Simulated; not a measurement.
# Pb2Au: candidate structures, part 4 of 4

Which of 2 starting structures gives the lowest energy for Pb2Au? Each is relaxed alike.

DFT PBE, scalar-relativistic, plane waves, PAW. The steps go on from the part before.

### Step 9. The relaxation (candidate B)

input.yaml reads:

```yaml
crystal:
  lattice:
    - [-1.7677316601, 1.7677316601, 6.5407616688]
    - [1.7677316601, -1.7677316601, 6.5407616688]
    - [1.7677316601, 1.7677316601, -6.5407616688]
  atoms:
    - { symbol: Pb, position: [0.6401290309, 0.6401290309, 0.0] }
    - { symbol: Pb, position: [0.3598709691, 0.3598709691, 0.0] }
    - { symbol: Au, position: [0.0, 0.0, 0.0] }
basis:
  ecutwfc: 420
kpoints:
  mp_grid: { grid: [18, 18, 18] }
hamiltonian:
  xc: pbe
scf:
  occupations: { method: gaussian, width: 0.1 }
output:
  forces: true
  stress: true
  eigenvalues: true
relax:
  adjacent_minimum: "off"
  f_tol: 0.01
  max_steps: 80
  cell: { stress_tol: 0.05 }
```

Launch:

```
> dft run input.yaml --threads 1 --pin off --max-ram 2560MiB --backend cpu --events-out ev --progress --plain --runs-dir out
```

What it wrote:

```text
Warning: RAYON_NUM_THREADS=1 ignored (pool sized by the plan → 1); use --threads N
basis.fft_grid_basis auto: the FFT boxes are laid along the combinations [[1, 0, 1], [0, 1, 1], [0, 0, 1]] of the cell's own vectors, 3.535, 3.535 and 7.002 Å long. The dense box has 24×24×48 points. Along the cell's own vectors, as sized, it would have 48×48×48, 4.00 times as many. Of the 16 symmetry operations that the crystal satisfies within crystal.symmetry.tolerance (time reversal apart; of a slab, those that keep its plane) the dense box along the cell's own vectors carries 16, and the one as laid loses 12 of those. basis.fft_grid_basis: typed keeps the cell's own vectors: state it where this run's energies or levels are differenced outside the engine with another run's, or held beside a run that keeps those vectors.
Engine: dft, aarch64-unknown-linux-gnu
Pseudopotentials: kind: paw
Pseudopotential: Pb, paw, valence charge 14, recommended cutoff 420 eV (normal), Pb.paw
Pseudopotential: Au, paw, valence charge 19, recommended cutoff 420 eV (normal), Au.paw
Functional definition: PBE
  parameter kappa = 0.804
  parameter beta = 0.06672455060314922
  exchange = pbe_x(kappa = kappa, mu = beta*pi^2/3)
  correlation = pbe_c(beta = beta)
Crystal: 3 atoms, lattice volume = 81.756 Å³
Basis set: ecut = 420 eV, 1605 PW (Γ), FFT grids on a1+a3, a2+a3, a3, exchange–correlation on 48×48×96 points (8 copies of the dense FFT grid, shifted against one another)
Bands: 29, of which v1, the nominal top of the filled ones, is band 24 counted from 1 (23 counted from 0)
Symmetry: 16 space group operations
Space group: I4/mmm (ITA 139), of the structure as read, at distance tolerance 4.3e-5 Å
k-points: 480 of 5832
Non-local potential: Pb, projectors of the file, l = 0: 2, l = 1: 2, l = 2: 2, l = 3: 2
Non-local potential: Au, projectors of the file, l = 0: 3, l = 1: 2, l = 2: 2, l = 3: 1
PAW form: soft (Blöchl's): semilocal exchange-correlation on the pseudo side does not see the compensation charge
PAW one-centre angular grid: Pb, 590 points (default); XC on 64 Gauss nodes
PAW one-centre angular grid: Au, 590 points (default); XC on 64 Gauss nodes
Initial density: superposition of atomic densities (neutral atoms: chi_scale 0, normalization atom), corrected by the library's trained network
Initial wavefunctions: pseudopotential atomic-orbital guess
Functional: x = pbe(κ = 0.804, μ = 0.2195149727645171), c = pbe(β = 0.06672455060314922)
SCF iter   1: F=—  HF=-36962.277850 eV  |F-HF|=—  |Δ(HF+E_count)|=         —  Δρ=1.09e-3  dr2=2.16e-3  ethr=1.77e-3  ⟨swp⟩=6.7  Hψ=58830  notcnv=0
preconditioner: auto → Kerker (q_TF=auto, 2.488 Å⁻¹)  [metal: Δε(μ)=0.003 eV  Ē_g=14.564 eV  σ=0.100 eV  W_gap=0.02  n_scr=20 (ndim 8)  ℏωp=25.6 eV  f_vac=0.000  D(μ)=1.56/eV (n_scr^D=10)]
SCF iter   2: F=—  HF=-36962.279583 eV  |F-HF|=—  |Δ(HF+E_count)|=   1.73e-3  Δρ=6.26e-4  dr2=8.05e-4  ethr=4.60e-6  ⟨swp⟩=3.0  Hψ=30123  notcnv=0  defer=1
SCF iter   3: F=—  HF=-36962.279601 eV  |F-HF|=—  |Δ(HF+E_count)|=   1.76e-5  Δρ=1.39e-4  dr2=7.04e-5  ethr=1.71e-6  ⟨swp⟩=2.1  Hψ=15395  notcnv=0  defer=1
SCF iter   4: F=—  HF=-36962.279584 eV  |F-HF|=—  |Δ(HF+E_count)|=   1.70e-5  Δρ=6.77e-5  dr2=6.08e-6  ethr=1.50e-7  ⟨swp⟩=2.0  Hψ=14798  notcnv=0  defer=1
SCF iter   5: F=—  HF=-36962.279584 eV  |F-HF|=—  |Δ(HF+E_count)|=   6.26e-7  Δρ=3.19e-5  dr2=9.60e-7  ethr=1.29e-8  ⟨swp⟩=2.2  Hψ=18619  notcnv=0  defer=1
SCF iter   6: F=—  HF=-36962.279584 eV  |F-HF|=—  |Δ(HF+E_count)|=   1.05e-7  Δρ=9.31e-6  dr2=1.08e-7  ethr=2.04e-9  ⟨swp⟩=2.0  Hψ=24123  notcnv=0  defer=1
SCF iter   7: F=-36962.279584 eV  HF=-36962.279584 eV  |F-HF|=2.18e-9  |Δ(HF+E_count)|=   2.70e-8  Δρ=2.91e-6  dr2=1.05e-8  ethr=2.13e-10  ⟨swp⟩=8.6  Hψ=63395  notcnv=0
SCF 1 converged in 7 iterations: F = -36962.279584 eV  dr2 = 1.05e-8
relax step   1: F+E_penalty+E_count = -36962.27958411 eV  Δ(F+E_penalty+E_count) = +0.000e0 eV  max|allowed force component| = 7.688e-2 eV/Å  Δτ_max = 0.0000 Å  P = +0.070 GPa  Ω = 81.756 Å³  (7 SCF iters, dr2 threshold 1.00e-7 eV, accepted)
Crystal: 3 atoms, lattice volume = 81.515 Å³
Initial density: handed on by an earlier stage of this run
Initial wavefunctions: those handed on with the density
iter 1 solved again at ethr=1.82e-6 eV; its pass at ethr=3.10e-3 eV (dr2=8.54e-4 eV) is discarded
SCF iter   1: F=—  HF=-36962.281927 eV  |F-HF|=—  |Δ(HF+E_count)|=         —  Δρ=6.53e-4  dr2=7.72e-4  ethr=1.82e-6  ⟨swp⟩=2.3  Hψ=70328  notcnv=0
preconditioner: auto → Kerker (q_TF=auto, 2.489 Å⁻¹)  [metal: Δε(μ)=0.009 eV  Ē_g=14.550 eV  σ=0.100 eV  W_gap=0.05  n_scr=20 (ndim 8)  ℏωp=25.7 eV  f_vac=0.000  D(μ)=1.56/eV (n_scr^D=10)]
SCF iter   2: F=—  HF=-36962.281858 eV  |F-HF|=—  |Δ(HF+E_count)|=   6.84e-5  Δρ=3.92e-4  dr2=3.75e-4  ethr=1.64e-6  ⟨swp⟩=1.0  Hψ=13920  notcnv=0
SCF iter   3: F=—  HF=-36962.281793 eV  |F-HF|=—  |Δ(HF+E_count)|=   6.49e-5  Δρ=9.70e-5  dr2=3.24e-5  ethr=7.98e-7  ⟨swp⟩=1.8  Hψ=14621  notcnv=0
SCF iter   4: F=—  HF=-36962.281788 eV  |F-HF|=—  |Δ(HF+E_count)|=   5.11e-6  Δρ=5.00e-5  dr2=4.54e-6  ethr=6.89e-8  ⟨swp⟩=1.8  Hψ=14808  notcnv=0
SCF iter   5: F=—  HF=-36962.281788 eV  |F-HF|=—  |Δ(HF+E_count)|=   3.21e-7  Δρ=2.37e-5  dr2=5.79e-7  ethr=9.66e-9  ⟨swp⟩=2.3  Hψ=19014  notcnv=0
SCF iter   6: F=-36962.281788 eV  HF=-36962.281788 eV  |F-HF|=1.82e-8  |Δ(HF+E_count)|=   6.08e-8  Δρ=7.48e-6  dr2=4.53e-8  ethr=6.38e-10  ⟨swp⟩=6.6  Hψ=59297  notcnv=0
SCF 2 converged in 6 iterations: F = -36962.281788 eV  dr2 = 4.53e-8
relax step   2: F+E_penalty+E_count = -36962.28178789 eV  Δ(F+E_penalty+E_count) = -2.204e-3 eV  max|allowed force component| = 6.186e-3 eV/Å  Δτ_max = 0.0223 Å  P = -0.132 GPa  Ω = 81.515 Å³  energy of the carried Pulay correction = +4.375e-5 eV  (6 SCF iters, dr2 threshold 3.00e-7 eV, accepted)
Crystal: 3 atoms, lattice volume = 81.094 Å³
Basis set: ecut = 420 eV, 1597 PW (Γ), FFT grids on a1+a3, a2+a3, a3, exchange–correlation on 48×48×96 points (8 copies of the dense FFT grid, shifted against one another)
iter 1 solved again at ethr=1.63e-6 eV; its pass at ethr=3.10e-3 eV (dr2=7.66e-4 eV) is discarded
SCF iter   1: F=—  HF=-36962.282346 eV  |F-HF|=—  |Δ(HF+E_count)|=         —  Δρ=4.83e-4  dr2=7.15e-4  ethr=1.63e-6  ⟨swp⟩=2.3  Hψ=70006  notcnv=0
preconditioner: auto → Kerker (q_TF=auto, 2.491 Å⁻¹)  [metal: Δε(μ)=0.001 eV  Ē_g=14.570 eV  σ=0.100 eV  W_gap=0.01  n_scr=20 (ndim 8)  ℏωp=25.8 eV  f_vac=0.000  D(μ)=1.54/eV (n_scr^D=10)]
SCF iter   2: F=—  HF=-36962.282260 eV  |F-HF|=—  |Δ(HF+E_count)|=   8.61e-5  Δρ=2.44e-4  dr2=2.06e-4  ethr=1.52e-6  ⟨swp⟩=1.1  Hψ=13974  notcnv=0
SCF iter   3: F=—  HF=-36962.282224 eV  |F-HF|=—  |Δ(HF+E_count)|=   3.58e-5  Δρ=9.14e-5  dr2=4.45e-5  ethr=4.38e-7  ⟨swp⟩=1.5  Hψ=14219  notcnv=0
SCF iter   4: F=—  HF=-36962.282218 eV  |F-HF|=—  |Δ(HF+E_count)|=   6.71e-6  Δρ=4.71e-5  dr2=3.42e-6  ethr=9.46e-8  ⟨swp⟩=1.9  Hψ=15186  notcnv=0
SCF iter   5: F=—  HF=-36962.282217 eV  |F-HF|=—  |Δ(HF+E_count)|=   6.92e-7  Δρ=2.45e-5  dr2=5.68e-7  ethr=7.28e-9  ⟨swp⟩=2.0  Hψ=24296  notcnv=0
SCF iter   6: F=-36962.282217 eV  HF=-36962.282217 eV  |F-HF|=1.47e-8  |Δ(HF+E_count)|=   6.63e-8  Δρ=4.75e-6  dr2=2.65e-8  ethr=1.99e-10  ⟨swp⟩=4.5  Hψ=66151  notcnv=0
SCF 3 converged in 6 iterations: F = -36962.282217 eV  dr2 = 2.65e-8
relax step   3: F+E_penalty+E_count = -36962.28221682 eV  Δ(F+E_penalty+E_count) = -4.289e-4 eV  max|allowed force component| = 2.613e-3 eV/Å  Δτ_max = 0.0074 Å  P = +0.036 GPa  Ω = 81.094 Å³  energy of the carried Pulay correction = +1.205e-4 eV  (6 SCF iters, dr2 threshold 9.36e-8 eV, accepted)
Crystal: 3 atoms, lattice volume = 81.117 Å³
iter 1 solved again at ethr=1.16e-7 eV; its pass at ethr=3.10e-3 eV (dr2=5.45e-5 eV) is discarded
SCF iter   1: F=—  HF=-36962.282346 eV  |F-HF|=—  |Δ(HF+E_count)|=         —  Δρ=9.85e-5  dr2=5.39e-6  ethr=1.16e-7  ⟨swp⟩=3.1  Hψ=72893  notcnv=0
preconditioner: auto → Kerker (q_TF=auto, 2.491 Å⁻¹)  [metal: Δε(μ)=0.002 eV  Ē_g=14.574 eV  σ=0.100 eV  W_gap=0.01  n_scr=20 (ndim 8)  ℏωp=25.7 eV  f_vac=0.000  D(μ)=1.54/eV (n_scr^D=10)]
SCF iter   2: F=—  HF=-36962.282350 eV  |F-HF|=—  |Δ(HF+E_count)|=   3.57e-6  Δρ=5.88e-5  dr2=1.87e-6  ethr=1.15e-8  ⟨swp⟩=1.3  Hψ=14546  notcnv=0
SCF iter   3: F=—  HF=-36962.282350 eV  |F-HF|=—  |Δ(HF+E_count)|=   9.56e-8  Δρ=1.02e-5  dr2=1.25e-7  ethr=3.99e-9  ⟨swp⟩=2.4  Hψ=23499  notcnv=0
SCF iter   4: F=—  HF=-36962.282350 eV  |F-HF|=—  |Δ(HF+E_count)|=   2.14e-8  Δρ=4.52e-6  dr2=4.32e-8  ethr=8.02e-11  ⟨swp⟩=6.1  Hψ=55480  notcnv=0
SCF iter   5: F=-36962.282350 eV  HF=-36962.282350 eV  |F-HF|=1.43e-9  |Δ(HF+E_count)|=   1.08e-9  Δρ=1.38e-6  dr2=2.82e-9  ethr=8.02e-11  ⟨swp⟩=4.1  Hψ=42200  notcnv=0
SCF 4 converged in 5 iterations: F = -36962.282350 eV  dr2 = 2.82e-9
relax step   4: F+E_penalty+E_count = -36962.28234995 eV  Δ(F+E_penalty+E_count) = -1.331e-4 eV  max|allowed force component| = 3.840e-3 eV/Å  Δτ_max = 0.0005 Å  P = +0.019 GPa  Ω = 81.117 Å³  energy of the carried Pulay correction = +1.162e-4 eV  (5 SCF iters, dr2 threshold 3.77e-8 eV, accepted)
Crystal: 3 atoms, lattice volume = 81.181 Å³
Basis set: ecut = 420 eV, 1599 PW (Γ), FFT grids on a1+a3, a2+a3, a3, exchange–correlation on 48×48×96 points (8 copies of the dense FFT grid, shifted against one another)
iter 1 solved again at ethr=6.60e-8 eV; its pass at ethr=3.10e-3 eV (dr2=3.10e-5 eV) is discarded
SCF iter   1: F=—  HF=-36962.282464 eV  |F-HF|=—  |Δ(HF+E_count)|=         —  Δρ=2.15e-4  dr2=2.63e-5  ethr=6.60e-8  ⟨swp⟩=3.4  Hψ=81890  notcnv=0
preconditioner: auto → Kerker (q_TF=auto, 2.491 Å⁻¹)  [metal: Δε(μ)=0.006 eV  Ē_g=14.577 eV  σ=0.100 eV  W_gap=0.03  n_scr=20 (ndim 8)  ℏωp=25.7 eV  f_vac=0.000  D(μ)=1.52/eV (n_scr^D=2)]
SCF iter   2: F=—  HF=-36962.282469 eV  |F-HF|=—  |Δ(HF+E_count)|=   4.94e-6  Δρ=1.31e-4  dr2=1.14e-5  ethr=5.60e-8  ⟨swp⟩=1.0  Hψ=13920  notcnv=0
SCF iter   3: F=—  HF=-36962.282465 eV  |F-HF|=—  |Δ(HF+E_count)|=   3.88e-6  Δρ=2.49e-5  dr2=1.63e-6  ethr=2.44e-8  ⟨swp⟩=1.9  Hψ=22765  notcnv=0
SCF iter   4: F=—  HF=-36962.282465 eV  |F-HF|=—  |Δ(HF+E_count)|=   3.03e-8  Δρ=1.03e-5  dr2=3.83e-7  ethr=3.47e-9  ⟨swp⟩=1.5  Hψ=14264  notcnv=0
SCF iter   5: F=-36962.282465 eV  HF=-36962.282465 eV  |F-HF|=2.36e-9  |Δ(HF+E_count)|=   4.68e-8  Δρ=3.59e-6  dr2=8.12e-9  ethr=3.18e-11  ⟨swp⟩=4.9  Hψ=66029  notcnv=0
SCF 5 converged in 5 iterations: F = -36962.282465 eV  dr2 = 8.12e-9
relax step   5: F+E_penalty+E_count = -36962.28246540 eV  Δ(F+E_penalty+E_count) = -1.155e-4 eV  max|allowed force component| = 7.339e-5 eV/Å  Δτ_max = 0.0029 Å  P = +0.002 GPa  Ω = 81.181 Å³  energy of the carried Pulay correction = +1.047e-4 eV  (5 SCF iters, dr2 threshold 1.50e-8 eV, accepted)
Initial wavefunctions: pseudopotential atomic-orbital guess (no wavefunctions were taken with the density)
iter 1 solved again at ethr=7.55e-8 eV; its pass at ethr=3.10e-3 eV (dr2=3.55e-5 eV) is discarded
SCF iter   1: F=—  HF=-36962.282345 eV  |F-HF|=—  |Δ(HF+E_count)|=         —  Δρ=5.23e-5  dr2=1.20e-7  ethr=7.55e-8  ⟨swp⟩=3.8  Hψ=98636  notcnv=0
SCF iter   2: F=—  HF=-36962.282356 eV  |F-HF|=—  |Δ(HF+E_count)|=   1.07e-5  Δρ=2.67e-5  dr2=3.12e-8  ethr=2.56e-10  ⟨swp⟩=2.2  Hψ=22961  notcnv=0
SCF iter   3: F=—  HF=-36962.282359 eV  |F-HF|=—  |Δ(HF+E_count)|=   3.76e-6  Δρ=1.17e-6  dr2=4.89e-10  ethr=6.64e-11  ⟨swp⟩=3.0  Hψ=25389  notcnv=0
SCF iter   4: F=—  HF=-36962.282359 eV  |F-HF|=—  |Δ(HF+E_count)|=   3.74e-9  Δρ=2.63e-7  dr2=1.57e-10  ethr=1.04e-12  ⟨swp⟩=2.0  Hψ=17496  notcnv=0
SCF iter   5: F=-36962.282359 eV  HF=-36962.282359 eV  |F-HF|=7.28e-12  |Δ(HF+E_count)|=  3.64e-11  Δρ=1.03e-7  dr2=2.55e-11  ethr=1.00e-12  ⟨swp⟩=6.3  Hψ=73892  notcnv=0
SCF 6 converged in 5 iterations: F = -36962.282359 eV  dr2 = 2.55e-11
relax step   6: F+E_penalty+E_count = -36962.28235927 eV  Δ(F+E_penalty+E_count) = +1.061e-4 eV  max|allowed force component| = 5.997e-5 eV/Å  Δτ_max = 0.0000 Å  P = +0.001 GPa  Ω = 81.181 Å³  stress off target by 3.16e-3 GPa  SCF on the basis re-selected at this cell (its energy is not comparable with the rows above)  (5 SCF iters)
basis re-selected at this cell: Δ(F+E_penalty+E_count) = +1.061e-4 eV, ΔP = -0.000 GPa vs the last step (what re-selecting the basis moved, of the pressure what is left beyond the Pulay correction that the steps carried, after the strain that the cell walked since its last selection, with what the two solves' SCF thresholds leave and, on support functions, any second-order correction that the steps lacked; it is no measure of the basis error at this ecutwfc). This SCF's stress stands 3.16e-3 GPa from its target on what of the cell is left free (relax.cell.stress_tol is 5.00e-2 GPa) and its largest allowed force component is 6.00e-5 eV/Å (relax.f_tol is 1.00e-2 eV/Å): within both
SCF converged after 5 iterations
Free energy (F): -36962.282359 eV
Harris-Foulkes:  -36962.282359 eV  (|F-HF|=7.28e-12)
Internal energy: -36962.274765 eV  (E = F + TS)
E sigma→0 (E₀):  -36962.278562 eV
Entropy (-TS):   -0.007595 eV (-2.532 meV/atom)
Fermi energy:    12.176965 eV
--- Per-component energies (eV) ---
  E_band       = -399.987732
  E_kinetic    = 1181.885876
  E_local      = -4793.102755  (includes V_loc(G=0)·N_el)
  E_nonlocal   = 772.694417
  E_hartree    = 2004.925256
  E_xc         = -669.190877
  E_vxc        = -539.658207  (∫ρ·V_xc dr)
  E_paw        = -30518.000102  (= ΣΔE_a)
  E_vpaw       = -1031.658975  (= ΣTr[D̂ρ^β])
  E_aug_tail   = 0.001469  (compensation charges beyond the density's cutoff)
  E_ewald      = -4941.488048
  E_smearing   = -0.007595  (= −TS)
  E_closure    = -0.000000  (closes the sum)
  Σ components = -36962.282359   (vs F -36962.282359, Δ=0.00e0)
--- Forces (eV/Å), atoms counted from 1 ---
  atom   1  Pb    -0.00000000     0.00000000    -0.00005997
  atom   2  Pb     0.00000000    -0.00000000     0.00005997
  atom   3  Au    -0.00000000     0.00000000    -0.00000000
  max |Σ_I F_I| component: 4.34e-19 eV/Å
--- Stress (GPa, compression-positive) ---
        0.003162       0.000000       0.000000
        0.000000       0.003162       0.000000
        0.000000      -0.000000      -0.001879
  P = ⅓ Tr σ = 0.0015 GPa (0.015 kbar)
--- Band table (eV; the first three rows and the last of 480) ---
  k-point 0: bands = ["-93.2630", "-44.7130", "-44.6915", "-44.6915", "-4.8107", "-4.7866", "-4.6890", "-4.6565", "-4.5860", "-4.5860", "-4.5316", "-4.5316", "-4.5298", "-4.5050", "1.1232", "3.5283", "6.5799", "7.5317", "8.2364", "8.2364", "8.6253", "8.7105", "15.4349", "15.9858", "15.9858", "16.2344", "16.4645", "16.4645", "19.1223"]
  k-point 1: bands = ["-93.2629", "-44.7130", "-44.6918", "-44.6918", "-4.7997", "-4.7763", "-4.6850", "-4.6513", "-4.5891", "-4.5850", "-4.5425", "-4.5335", "-4.5302", "-4.5103", "1.2019", "3.5685", "6.6648", "7.5588", "8.2139", "8.2706", "8.5917", "8.7211", "14.8192", "14.8416", "15.7301", "16.0491", "16.7526", "17.4962", "19.6289"]
  k-point 2: bands = ["-93.2629", "-44.7128", "-44.6925", "-44.6925", "-4.7679", "-4.7463", "-4.6740", "-4.6371", "-4.5981", "-4.5820", "-4.5652", "-4.5397", "-4.5389", "-4.5250", "1.4361", "3.6892", "6.9083", "7.6397", "8.1474", "8.3685", "8.4899", "8.7564", "13.7278", "13.8669", "15.0917", "15.2105", "17.0888", "18.7803", "20.8184"]
  k-point 479: bands = ["-93.2630", "-44.7130", "-44.6915", "-44.6915", "-4.8181", "-4.7791", "-4.7238", "-4.6188", "-4.6028", "-4.6028", "-4.5251", "-4.5145", "-4.5145", "-4.5097", "1.9525", "1.9958", "7.5318", "7.6047", "8.2544", "8.2544", "8.6255", "10.5255", "11.0544", "14.9502", "14.9502", "18.3896", "18.3896", "18.5595", "19.8541"]
--- Relaxed structure (5 steps of the walk, 5 accepted, 1 SCFs on fresh bases) ---
  F+E_penalty+E_count = -36962.28235927 eV   max|allowed force component| = 5.997e-5 eV/Å   (the final SCF, on the basis selected at the relaxed cell)
  cell:  # Å, volume = 81.1807 Å³
    - [-1.7528920320162324, 1.7528920320162324, 6.605142985162917]
    - [1.7528920320162324, -1.7528920320162324, 6.605142985162917]
    - [1.7528920320162324, 1.7528920320162324, -6.605142985162917]
  atoms:
    - { symbol: Pb, position: [0.6421411700846537, 0.6421411700846537, 3.2007619813015613e-35] }
    - { symbol: Pb, position: [0.3578588299153464, 0.3578588299153464, 1.4713773675976518e-34] }
    - { symbol: Au, position: [-2.6245466914920636e-20, -2.624546691492077e-20, -1.1705303295243307e-34] }
```

Wall time 6.3 min (1 thread of Arm Neoverse V1, shared host); peak memory 1 GiB.

The steps of the relaxation:

```
step  energy from step 1 (eV/cell)  largest force component (eV/Å)  pressure (GPa)  volume (Å³)
   1                        0.0000                          0.0769            0.07        81.76
   2                       -0.0022                          0.0062           -0.13        81.52
   3                       -0.0026                          0.0026            0.04        81.09
   4                       -0.0028                          0.0038            0.02        81.12
   5                       -0.0029                          0.0001            0.00        81.18
   6                       -0.0028                          0.0001            0.00        81.18
```

Step 1 is the start. Step 6 repeats the geometry before it on a plane-wave basis chosen anew for that cell, so its energy need not be comparable with the rows above.

Lengths and angles in the start's conventional setting:

|  | before | after | change |
| --- | --- | --- | --- |
| a (Å) | 3.535 | 3.506 | -0.8 % |
| b (Å) | 3.535 | 3.506 | -0.8 % |
| c (Å) | 13.082 | 13.210 | +1.0 % |
| volume (Å³/atom) | 27.25 | 27.06 | -0.7 % |
| shortest distance (Å) | 3.100 | 3.110 | +0.3 % |
| space group (0.01 Å) | I4/mmm | I4/mmm | same |

The run keeps the 16 symmetry operations of the start, so it could not have lowered the symmetry.

### Step 10. Results

What follows sums up all 4 parts.

Formation energies count from the elements, computed with the same settings in runs not shown here.

```
candidate                                    start  space group at the end  atoms  volume (Å³/atom)  energy above the lowest (meV/atom)  gap on the mesh (eV)  formation energy (eV/atom)
        B              CaC2 type (I4/mmm, No. 139)                  I4/mmm      3             27.06                                 0.0                  0.00                      -0.043
        A  cubic Laves (C15) type (Fd-3m, No. 227)                   Fd-3m      6             30.11                               483.5                  0.00                      +0.441
```

The lowest is B, in I4/mmm; A follows 484 meV/atom higher. Other structures, not tried here, may lie lower. With -0.04 eV/atom the lowest lies under the elements, which doesn't yet make it stable against other compounds of them. Spin-orbit coupling is left out for Au, Pb. Where forces pass 15 eV/Å atoms stand far too close, the PAW spheres overlap strongly and those numbers are rough.
